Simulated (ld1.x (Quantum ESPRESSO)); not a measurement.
# Pseudopotential generation for As: TM, PBE

Aim: build the potential from the settings below, then test how well it stands in for the atom: other configurations, scattering, ghost states and the plane-wave cutoff that it needs.

Method: ld1.x (Quantum ESPRESSO) 7.5, PBE, scalar-relativistic.

## 1. Settings

The settings as typed:

```
element                 : arsenic (As, Z = 33)
type                    : norm-conserving Troullier–Martins (Kleinman–Bylander form)
frozen core             : [Ar] 3d10
valence charge          : 5
reference configuration : 4s2 4p2 (charge +1)
partial waves           : 4s (bound): rc 1.35 bohr; 4d channel at 0.4 Ry: rc 1.75 bohr; 4p (bound): rc 1.70 bohr
local potential         : the p channel
core correction         : a·sin(br)/r model core inside 0.75 bohr
```

An earlier all-electron run gives the scale for the radii.

All-electron outer shells of the reference configuration (PBE, scalar-relativistic, ld1.x):

```tsv
shell	level (eV)	outermost node (bohr)	outermost maximum (bohr)
3d	-50.40	–	0.47
4s	-23.36	0.73	1.59
4p	-13.34	0.78	1.90
4d	-3.28	0.95	3.82
```

## 2. The generation run

Contents of As.in:

```
 &input
   title='As', zed=33., rel=1, dft='PBE', iswitch=3,
   config='[Ar] 3d10 4s2 4p2 4d-2',
   nld=3, rlderiv=1.90, eminld=-4.0, emaxld=5.0, deld=0.02
 /
 &inputp
   pseudotype=2, tm=.true., lloc=1,
   nlcc=.true., rcore=0.75,
   file_pseudopw='As.UPF', file_wfcaegen='ae.wfc', file_wfcncgen='nc.wfc', file_beta='beta', file_chi='chi'
 /
3
4S  1  0   2.00   0.00  1.35  1.35  0.0
4D  3  2  -2.00   0.40  1.75  1.75  0.0
4P  2  1   2.00   0.00  1.70  1.70  0.0
 &test
   configts(1)='4s2 4p2'
 /
```

The run is started by

```
$ ld1.x < As.in > As.out
```

Output in As.out (without the banner and most projector matrices):

```text
     Program LD1 v.7.5
     --------------------------- All-electron run ----------------------------

     As
     scalar relativistic calculation

     atomic number is 33.00
     dft =PBE   lsd =0 sic =0 latt =0  beta=0.20 tr2=1.0E-14
     Exchange-correlation= PBE
                           (   1   4   3   4   0   0   0)
     mesh =1209 r(mesh) =  99.83237 a.u. xmin = -7.00 dx = 0.01250
     1 Ry =  13.60569312 eV, c = 137.03599908

     n l     nl                  e(Ry)          e(Ha)          e(eV)
     1 0     1S 1( 2.00)      -862.0959      -431.0479    -11729.4121
     2 0     2S 1( 2.00)      -109.9955       -54.9977     -1496.5648
     2 1     2P 1( 6.00)       -96.5381       -48.2690     -1313.4676
     3 0     3S 1( 2.00)       -14.7055        -7.3527      -200.0783
     3 1     3P 1( 6.00)       -10.5433        -5.2717      -143.4494
     3 2     3D 1(10.00)        -3.7043        -1.8521       -50.3991
     4 0     4S 1( 2.00)        -1.7166        -0.8583       -23.3551
     4 1     4P 1( 2.00)        -0.9804        -0.4902       -13.3395

     final scf error:  8.0E-15 reached in  36 iterations

     Etot =   -4520.944389 Ry,   -2260.472195 Ha,  -61510.581986 eV

     Ekin =    4608.048534 Ry,    2304.024267 Ha,   62695.694245 eV
     Encl =  -10874.869791 Ry,   -5437.434895 Ha, -147960.141122 eV
     Eh   =    1912.576711 Ry,     956.288355 Ha,   26021.931798 eV
     Exc  =    -166.699843 Ry,     -83.349921 Ha,   -2268.066907 eV

     normalization and overlap integrals

     s(1S/1S) =  1.000000  <r> =   0.0455  <r2> =    0.0028  r(max) =   0.0296
     s(2S/2S) =  1.000000  <r> =   0.2028  <r2> =    0.0485  r(max) =   0.1701
     s(2P/2P) =  1.000000  <r> =   0.1772  <r2> =    0.0385  r(max) =   0.1358
     s(3S/3S) =  1.000000  <r> =   0.5982  <r2> =    0.4125  r(max) =   0.5239
     s(3P/3P) =  1.000000  <r> =   0.6171  <r2> =    0.4475  r(max) =   0.5239
     s(3D/3D) =  1.000000  <r> =   0.6773  <r2> =    0.5797  r(max) =   0.4740
     s(4S/4S) =  1.000000  <r> =   1.8749  <r2> =    4.0210  r(max) =   1.5936
     s(4P/4P) =  1.000000  <r> =   2.3132  <r2> =    6.2065  r(max) =   1.8984

     ------------------------ End of All-electron run ------------------------

     --------------------- Generating NC pseudopotential ---------------------

      Generating local pot.: lloc=1, matching radius rcloc =   1.7000

      Computing core charge for nlcc:

       r > 0.75 : true rho core
       r < 0.75 : rho core = a sin(br)/r    a=  41.13  b=   3.30

      Integrated core pseudo-charge :  15.04

      Wfc   4S  rcut= 1.355  Using Troullier-Martins method

      Wfc   4D  rcut= 1.739  Using Troullier-Martins method

     ------------------- End of pseudopotential generation -------------------

     [... the all-electron block is printed once more ...]


     Computing logarithmic derivative in   1.91030
     Computing logarithmic derivative in   1.91030
     Computing the partial wave expansion
     R is outside the sphere for l=    0 j= 0.00
       no projector for channel:   1
     R is outside the sphere for l=    2 j= 0.00

     ---------------------- Testing the pseudopotential ----------------------

     As
     scalar relativistic calculation

     atomic number is 33.00   valence charge is  5.00
     dft =PBE   lsd =0 sic =0 latt =0  beta=0.20 tr2=1.0E-14
     mesh =1209 r(mesh) =  99.83237 xmin = -7.00 dx = 0.01250

     n l     nl             e AE (Ry)        e PS (Ry)    De AE-PS (Ry)
     1 0     4S   1( 2.00)       -1.71657       -1.71657        0.00000
     2 1     4P   1( 2.00)       -0.98044       -0.98044       -0.00000

     eps = 8.7E-15  iter =  8

     Etot =   -4520.944389 Ry,   -2260.472195 Ha,  -61510.581986 eV
     Etotps =   -48.291967 Ry,     -24.145984 Ha,    -657.045684 eV

     Ekin =       3.624561 Ry,       1.812281 Ha,      49.314667 eV
     Encl =     -19.298580 Ry,      -9.649290 Ha,    -262.570551 eV
     Ehrt =       6.893128 Ry,       3.446564 Ha,      93.785786 eV
     Ecxc =     -39.545400 Ry,     -19.772700 Ha,    -538.042576 eV
     (Ecc =     -36.489129 Ry,     -18.244564 Ha,    -496.459889 eV)
     Epseu=       0.034323 Ry,       0.017162 Ha,       0.466990 eV

     ---------------------- End of pseudopotential test ----------------------
```

Wall time 3 s (1 thread of Intel Xeon Platinum 8559C, shared host). (Generation and the later configuration tests together.)

Partial waves on a coarse radial grid (AE all-electron, PS pseudo):

| r (bohr) | 4p AE | 4p PS |
| --- | --- | --- |
| 0.088 | 0.1819 | 0.0029 |
| 0.175 | 0.0966 | 0.0115 |
| 0.262 | -0.1079 | 0.0259 |
| 0.350 | -0.2581 | 0.0462 |
| 0.438 | -0.3106 | 0.0723 |
| 0.525 | -0.2831 | 0.1038 |
| 0.612 | -0.2051 | 0.1409 |
| 0.700 | -0.0992 | 0.1838 |
| 0.788 | 0.0166 | 0.2318 |
| 0.875 | 0.1304 | 0.2835 |
| 0.962 | 0.2371 | 0.3384 |
| 1.050 | 0.3346 | 0.3959 |
| 1.138 | 0.4202 | 0.4535 |
| 1.225 | 0.4925 | 0.5085 |
| 1.312 | 0.5531 | 0.5595 |
| 1.400 | 0.6031 | 0.6050 |
| 1.487 | 0.6422 | 0.6426 |
| 1.575 | 0.6724 | 0.6724 |
| 1.662 | 0.6937 | 0.6937 |
| 1.750 | 0.7076 | 0.7076 |
| 1.838 | 0.7148 | 0.7148 |
| 1.925 | 0.7161 | 0.7161 |
| 2.012 | 0.7124 | 0.7124 |
| 2.100 | 0.7043 | 0.7043 |
| 2.188 | 0.6925 | 0.6925 |
| 2.275 | 0.6779 | 0.6779 |

## 3. Configuration tests

Contents of As.test.in:

```
 &input
   title='As', zed=33., rel=1, dft='PBE', iswitch=2,
   config='[Ar] 3d10 4s2 4p2 4d-2'
 /
 &test
   file_pseudo='As.UPF', nconf=8,
   configts(1)='4s2 4p2',
   configts(2)='4s2 4p3',
   configts(3)='4s2 4p1',
   configts(4)='4s2 4p0',
   configts(5)='4s1 4p3',
   configts(6)='4s1 4p0',
   configts(7)='4s2 4p2.5',
   configts(8)='4s1 4p4'
 /
```

The run is started by

```
$ ld1.x < As.test.in > As.test.out
```

As.test.out, the pseudopotential blocks:

```text
     ---------------------- Testing the pseudopotential ----------------------

     As
     scalar relativistic calculation

     atomic number is 33.00   valence charge is  5.00
     dft =PBE   lsd =0 sic =0 latt =0  beta=0.20 tr2=1.0E-14
     mesh =1209 r(mesh) =  99.83237 xmin = -7.00 dx = 0.01250

     n l     nl             e AE (Ry)        e PS (Ry)    De AE-PS (Ry)
     1 0     4S   1( 2.00)       -1.71657       -1.71657        0.00000
     2 1     4P   1( 2.00)       -0.98044       -0.98044       -0.00000

     eps = 7.8E-15  iter =  8

     Etot =   -4520.944389 Ry,   -2260.472195 Ha,  -61510.581986 eV
     Etotps =   -48.291967 Ry,     -24.145984 Ha,    -657.045683 eV

     Ekin =       3.624561 Ry,       1.812281 Ha,      49.314668 eV
     Encl =     -19.298580 Ry,      -9.649290 Ha,    -262.570551 eV
     Ehrt =       6.893128 Ry,       3.446564 Ha,      93.785786 eV
     Ecxc =     -39.545400 Ry,     -19.772700 Ha,    -538.042576 eV
     (Ecc =     -36.489129 Ry,     -18.244564 Ha,    -496.459889 eV)
     Epseu=       0.034323 Ry,       0.017162 Ha,       0.466990 eV

     ---------------------- End of pseudopotential test ----------------------

     ---------------------- Testing the pseudopotential ----------------------

     As
     [...]
     n l     nl             e AE (Ry)        e PS (Ry)    De AE-PS (Ry)
     1 0     4S   1( 2.00)       -1.06528       -1.06462       -0.00067
     2 1     4P   1( 3.00)       -0.38182       -0.38165       -0.00016

     eps = 4.3E-15  iter = 15

     Etot =   -4521.616832 Ry,   -2260.808416 Ha,  -61519.731037 eV
     Etotps =   -48.964338 Ry,     -24.482169 Ha,    -666.193759 eV
     dEtot_ae =      -0.672443 Ry
     dEtot_ps =      -0.672371 Ry,   Delta E=      -0.000072 Ry

     [...]
     ---------------------- End of pseudopotential test ----------------------

     ---------------------- Testing the pseudopotential ----------------------

     As
     [...]
     n l     nl             e AE (Ry)        e PS (Ry)    De AE-PS (Ry)
     1 0     4S   1( 2.00)       -2.45831       -2.46140        0.00310
     2 1     4P   1( 1.00)       -1.66610       -1.66819        0.00208

     eps = 6.0E-15  iter =  7

     Etot =   -4519.627442 Ry,   -2259.813721 Ha,  -61492.664003 eV
     Etotps =   -46.974030 Ry,     -23.487015 Ha,    -639.114235 eV
     dEtot_ae =       1.316947 Ry
     dEtot_ps =       1.317937 Ry,   Delta E=      -0.000990 Ry

     [...]
     ---------------------- End of pseudopotential test ----------------------

     ---------------------- Testing the pseudopotential ----------------------

     As
     [...]
     n l     nl             e AE (Ry)        e PS (Ry)    De AE-PS (Ry)
     1 0     4S   1( 2.00)       -3.26556       -3.27637        0.01080  !
     2 1     4P   1( 0.00)       -2.41608       -2.42465        0.00857  !

     eps = 4.5E-15  iter =  6

     Etot =   -4517.591313 Ry,   -2258.795657 Ha,  -61464.961066 eV
     Etotps =   -44.932780 Ry,     -22.466390 Ha,    -611.341611 eV
     dEtot_ae =       3.353076 Ry
     dEtot_ps =       3.359187 Ry,   Delta E=      -0.006112 Ry

     [...]
     ---------------------- End of pseudopotential test ----------------------

     ---------------------- Testing the pseudopotential ----------------------

     As
     [...]
     n l     nl             e AE (Ry)        e PS (Ry)    De AE-PS (Ry)
     1 0     4S   1( 1.00)       -1.78309       -1.78532        0.00223
     2 1     4P   1( 3.00)       -1.03360       -1.03432        0.00072

     eps = 1.0E-14  iter = 12

     Etot =   -4520.201533 Ry,   -2260.100767 Ha,  -61500.474919 eV
     Etotps =   -47.548293 Ry,     -23.774146 Ha,    -646.927478 eV
     dEtot_ae =       0.742856 Ry
     dEtot_ps =       0.743674 Ry,   Delta E=      -0.000819 Ry

     [...]
     ---------------------- End of pseudopotential test ----------------------

     ---------------------- Testing the pseudopotential ----------------------

     As
     [...]
     n l     nl             e AE (Ry)        e PS (Ry)    De AE-PS (Ry)
     1 0     4S   1( 1.00)       -4.18762       -4.21358        0.02597  !
     2 1     4P   1( 0.00)       -3.27438       -3.29696        0.02258  !

     eps = 6.0E-15  iter =  5

     Etot =   -4513.868824 Ry,   -2256.934412 Ha,  -61414.314022 eV
     Etotps =   -41.191764 Ry,     -20.595882 Ha,    -560.442503 eV
     dEtot_ae =       7.075565 Ry
     dEtot_ps =       7.100203 Ry,   Delta E=      -0.024638 Ry

     [...]
     ---------------------- End of pseudopotential test ----------------------

     ---------------------- Testing the pseudopotential ----------------------

     As
     [...]
     n l     nl             e AE (Ry)        e PS (Ry)    De AE-PS (Ry)
     1 0     4S   1( 2.00)       -1.37738       -1.37685       -0.00053
     2 1     4P   1( 2.50)       -0.66826       -0.66805       -0.00021

     eps = 3.9E-17  iter =  9

     Etot =   -4521.355539 Ry,   -2260.677769 Ha,  -61516.175960 eV
     Etotps =   -48.703104 Ry,     -24.351552 Ha,    -662.639492 eV
     dEtot_ae =      -0.411150 Ry
     dEtot_ps =      -0.411137 Ry,   Delta E=      -0.000012 Ry

     [...]
     ---------------------- End of pseudopotential test ----------------------

     ---------------------- Testing the pseudopotential ----------------------

     As
     [...]
     n l     nl             e AE (Ry)        e PS (Ry)    De AE-PS (Ry)
     1 0     4S   1( 1.00)       -1.12970       -1.13083        0.00113
     2 1     4P   1( 4.00)       -0.42908       -0.42916        0.00008

     eps = 4.3E-15  iter = 12

     Etot =   -4520.924689 Ry,   -2260.462344 Ha,  -61510.313946 eV
     Etotps =   -48.271854 Ry,     -24.135927 Ha,    -656.772038 eV
     dEtot_ae =       0.019701 Ry
     dEtot_ps =       0.020113 Ry,   Delta E=      -0.000412 Ry

     [...]
     ---------------------- End of pseudopotential test ----------------------
```

Excitation and ionisation energies from 4s2 4p2, with the error of the potential.

```tsv
valence configuration	charge	ΔE all-electron (eV)	error AE − PS (meV)
4s2 4p3	0	-9.149	-1.0
4s2 4p1	+2	17.918	-13
4s2 4p0	+3	45.621	-83
4s1 4p3	+1	10.107	-11
4s1 4p0	+4	96.268	-335
4s2 4p2.5	+0.5	-5.594	-0.2
4s1 4p4	0	0.268	-5.6
```

## 4. Scattering by logarithmic derivatives

Taken from the files of the generation run. The phase is arctan(r·u′/u) with u = r·R, unwrapped, with energies in Ry. A pole is an energy at which the radial function vanishes at the test radius. The pseudo phase is shifted by a multiple of π to meet the all-electron one at the reference energy. Levels narrower than the energy grid can be missing from the poles. The last column is the largest difference on the grid between −1 and +1 Ry.

| channel | radius (bohr) | reference (Ry) | poles AE | poles PS | window around the reference with phases within 0.05 rad (Ry) | largest difference near zero (rad) |
| --- | --- | --- | --- | --- | --- | --- |
| s | 1.91 | -1.72 | 1.33 | 1.52 | below 4.3 | 0.010 |
| p | 1.91 | -0.98 | 3.00 | 2.77 | the whole range | 0.008 |
| d | 1.91 | 0.40 | -3.61 | none | above -3.0 | 0.005 |

Phases (rad) along the scan:

| E (Ry) | s AE | s PS | d AE | d PS |
| --- | --- | --- | --- | --- |
| -4.00 | 1.104 | 1.108 | 1.105 | -1.822 |
| -3.52 | 1.004 | 1.009 | -1.668 | -1.838 |
| -3.04 | 0.834 | 0.839 | -1.803 | -1.857 |
| -2.56 | 0.505 | 0.509 | -1.851 | -1.880 |
| -2.08 | -0.108 | -0.106 | -1.892 | -1.909 |
| -1.60 | -0.751 | -0.750 | -1.936 | -1.947 |
| -1.12 | -1.110 | -1.108 | -1.990 | -1.997 |
| -0.64 | -1.296 | -1.292 | -2.065 | -2.068 |
| -0.16 | -1.404 | -1.398 | -2.175 | -2.176 |
| 0.32 | -1.475 | -1.467 | -2.352 | -2.352 |
| 0.80 | -1.527 | -1.517 | -2.663 | -2.664 |
| 1.28 | -1.567 | -1.555 | -3.179 | -3.184 |
| 1.76 | -1.601 | -1.585 | -3.741 | -3.746 |
| 2.24 | -1.630 | -1.611 | -4.110 | -4.112 |
| 2.72 | -1.658 | -1.635 | -4.319 | -4.317 |
| 3.20 | -1.685 | -1.656 | -4.446 | -4.439 |
| 3.68 | -1.713 | -1.676 | -4.529 | -4.519 |
| 4.16 | -1.743 | -1.696 | -4.588 | -4.576 |
| 4.64 | -1.777 | -1.717 | -4.634 | -4.618 |

## 5. Plane-wave convergence, by spherical Bessel functions

This step uses the generator's waves and projectors in a separate script. Basis: spherical Bessel functions vanishing at 20 bohr, q² up to the cutoff; potential fixed at the reference.

All-electron valence levels (Ry): 4s -1.7166, 4p -0.9804. The lowest levels of each channel (Ry) by cutoff; the last column sums, over occupied levels, occupation times the distance from the level at 400 Ry. A positive value at high cutoff is not a bound level.

| cutoff (Ry) | s #1 | d #1 | p #1 | f #1 | Σ f·Δε (mRy) |
| --- | --- | --- | --- | --- | --- |
| 8 | -1.6053 | -0.2614 | -0.9701 | -0.0527 | 243.4 |
| 15 | -1.6947 | -0.2626 | -0.9764 | -0.0527 | 51.9 |
| 21 | -1.6982 | -0.2746 | -0.9796 | -0.0527 | 38.4 |
| 35 | -1.7101 | -7.0931 | -0.9802 | -0.0527 | 13.5 |
| 40 | -1.7135 | -10.9185 | -0.9803 | -0.0527 | 6.5 |
| 45 | -1.7145 | -12.4804 | -0.9804 | -0.0527 | 4.2 |
| 60 | -1.7150 | -13.9732 | -0.9804 | -0.0527 | 3.2 |
| 80 | -1.7160 | -13.9997 | -0.9804 | -0.0527 | 1.2 |
| 90 | -1.7163 | -14.0031 | -0.9804 | -0.0527 | 0.5 |
| 110 | -1.7164 | -14.0186 | -0.9804 | -0.0527 | 0.4 |
| 400 | -1.7166 | -14.0338 | -0.9804 | -0.0527 | 0.0 |

The sum stays within 10 mRy from 40 Ry and within 1 mRy from 90 Ry. The sum leaves out empty levels, which can need more. Ghost test: ghost state, bound below the all-electron valence or empty levels of the same l: d at -190.9 eV.

## 6. Outcome

| quantity | value |
| --- | --- |
| cutoffs for 10 and 1 mRy, occupied levels | 40 Ry and 90 Ry |
| bound ghosts | d at -190.94 eV |
| largest test error (AE − PS) | -335 meV, for 4s1 4p0 |
| largest phase difference near zero energy, channels read | 0.010 rad |

What this shows: A bound ghost (d) makes it unfit for use: electrons can fall into a state that the atom doesn't have. By total energies transferability is poor: the largest error is 335 meV on 96.3 eV, for 4s1 4p0. That test lies far up in energy; among those under 40 eV, nearer to bonding, the largest error is 13 meV. By its cutoff, 40 Ry for the looser tolerance, it is of middling hardness. The slowest occupied level is 4s: taken alone it needs 80 Ry to come within 1 mRy, against 21 Ry for 4p. Near zero energy the phases of the channels with partial waves agree within 0.010 rad. These are tests on the free atom; a crystal test is still owed.
